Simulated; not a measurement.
# Mo4H6C2S8O: the cost of one run

Program: an electronic-structure code. Level of theory: DFT PBE+D3(BJ), scalar-relativistic, plane waves, PAW. These are calculated values, not measurements.

3 further runs of the same task are left out: 3 set aside as unsound or not needed.

## Step 1: The starting structure

It takes space group P-6m2 (No. 187, hexagonal). The conventional cell has a = 3.153 Å, b = 3.153 Å, c = 19.127 Å, α = 90.00°, β = 90.00°, γ = 120.00°. S (site symmetry 3m) is surrounded by 3 Mo at 2.40 Å. Mo (site symmetry -6m2) has 6 S at 2.40 Å as nearest neighbours.

Coordinates:

```cif
data_structure
_symmetry_space_group_name_H-M 'P 1'
_symmetry_Int_Tables_number 1
_cell_length_a 6.3059
_cell_length_b 6.3059
_cell_length_c 19.1272
_cell_angle_alpha 90.000
_cell_angle_beta 90.000
_cell_angle_gamma 120.000
_cell_volume 658.68
loop_
_atom_site_label
_atom_site_type_symbol
_atom_site_fract_x
_atom_site_fract_y
_atom_site_fract_z
_atom_site_occupancy
S1 S 0.66667 0.33333 0.41825 1
S2 S 0.66667 0.83333 0.41825 1
S3 S 0.16667 0.33333 0.41825 1
S4 S 0.16667 0.83333 0.41825 1
Mo1 Mo 0.33333 0.16667 0.50023 1
Mo2 Mo 0.33333 0.66667 0.50023 1
Mo3 Mo 0.83333 0.16667 0.50023 1
Mo4 Mo 0.83333 0.66667 0.50023 1
S5 S 0.66667 0.33333 0.58221 1
S6 S 0.66667 0.83333 0.58221 1
S7 S 0.16667 0.33333 0.58221 1
S8 S 0.16667 0.83333 0.58221 1
```

Miller indices refer to the conventional cell of the relaxed bulk, R3m (No. 160): a = 3.153 Å, b = 3.153 Å, c = 17.990 Å, α = 90.00°, β = 90.00°, γ = 120.00°.

This (001) slab, 3.1 Å thick as cut, with 16 Å of vacuum, in a 2×2 surface cell; its outer planes are S (top) and S (bottom), was relaxed beforehand with its lower half held: -27055.0582 eV, gap on the mesh 1.78 eV, ionisation potential 5.92 eV, electron affinity 4.14 eV.

## Step 2: EtOH, upright, over a hollow (nearest S) site

Input file input.yaml:

```yaml
crystal:
  lattice:
    - [6.3058975141, 0.0, 0.0]
    - [-3.1529487571, 5.4610674409, 0.0]
    - [0.0, 0.0, 24.4363324035]
  atoms:
    - { symbol: S, position: [0.6666666667, 0.3333333333, 0.3273813708] }
    - { symbol: S, position: [0.6666666667, 0.8333333333, 0.3273813708] }
    - { symbol: S, position: [0.1666666667, 0.3333333333, 0.3273813708] }
    - { symbol: S, position: [0.1666666667, 0.8333333333, 0.3273813708] }
    - { symbol: Mo, position: [0.3333333333, 0.1666666667, 0.3915480309] }
    - { symbol: Mo, position: [0.3333333333, 0.6666666667, 0.3915480309] }
    - { symbol: Mo, position: [0.8333333333, 0.1666666667, 0.3915480309] }
    - { symbol: Mo, position: [0.8333333333, 0.6666666667, 0.3915480309] }
    - { symbol: S, position: [0.6666666667, 0.3333333333, 0.4557139881] }
    - { symbol: S, position: [0.6666666667, 0.8333333333, 0.4557139881] }
    - { symbol: S, position: [0.1666666667, 0.3333333333, 0.4557139881] }
    - { symbol: S, position: [0.1666666667, 0.8333333333, 0.4557139881] }
    - { symbol: C, position: [0.0447223753, -0.1091525702, 0.6241476112] }
    - { symbol: C, position: [0.1012596344, -0.1762482241, 0.5682636112] }
    - { symbol: O, position: [-0.0585564917, -0.1745108482, 0.5286422808] }
    - { symbol: H, position: [0.1688537124, -0.1163728934, 0.6553797939] }
    - { symbol: H, position: [-0.147755664, -0.2402713968, 0.6357450962] }
    - { symbol: H, position: [0.0720240866, 0.0789770155, 0.6231286366] }
    - { symbol: H, position: [0.2950529757, -0.0462793359, 0.5569321235] }
    - { symbol: H, position: [0.0770850529, -0.3629991893, 0.5703220215] }
    - { symbol: H, position: [0.0, 0.0, 0.5199625822] }
basis:
  ecutwfc: 420
kpoints:
  mp_grid: { grid: [3, 3, 1] }
hamiltonian:
  xc: pbe
  dispersion: d3bj
scf:
  occupations: { method: gaussian, width: 0.05 }
output:
  forces: true
  eigenvalues: true
relax:
  adjacent_minimum: "off"
  f_tol: 0.04
  max_steps: 100
  constraints: [{ sites: [0, 1, 2, 3] }]
efield:
  axis: 3
  dipole_correction: true
  ramp_width: 0.04
```

The run is started by

```
dft run input.yaml --threads 4 --pin off --max-ram 12288MiB --backend cpu --events-out ev --progress --plain --runs-dir out
```

**Question.** How long does this run take on 4 threads of Arm Neoverse V1, shared host, and how much memory does it need?

About 8.5 min, with a peak of 1.8 GiB.
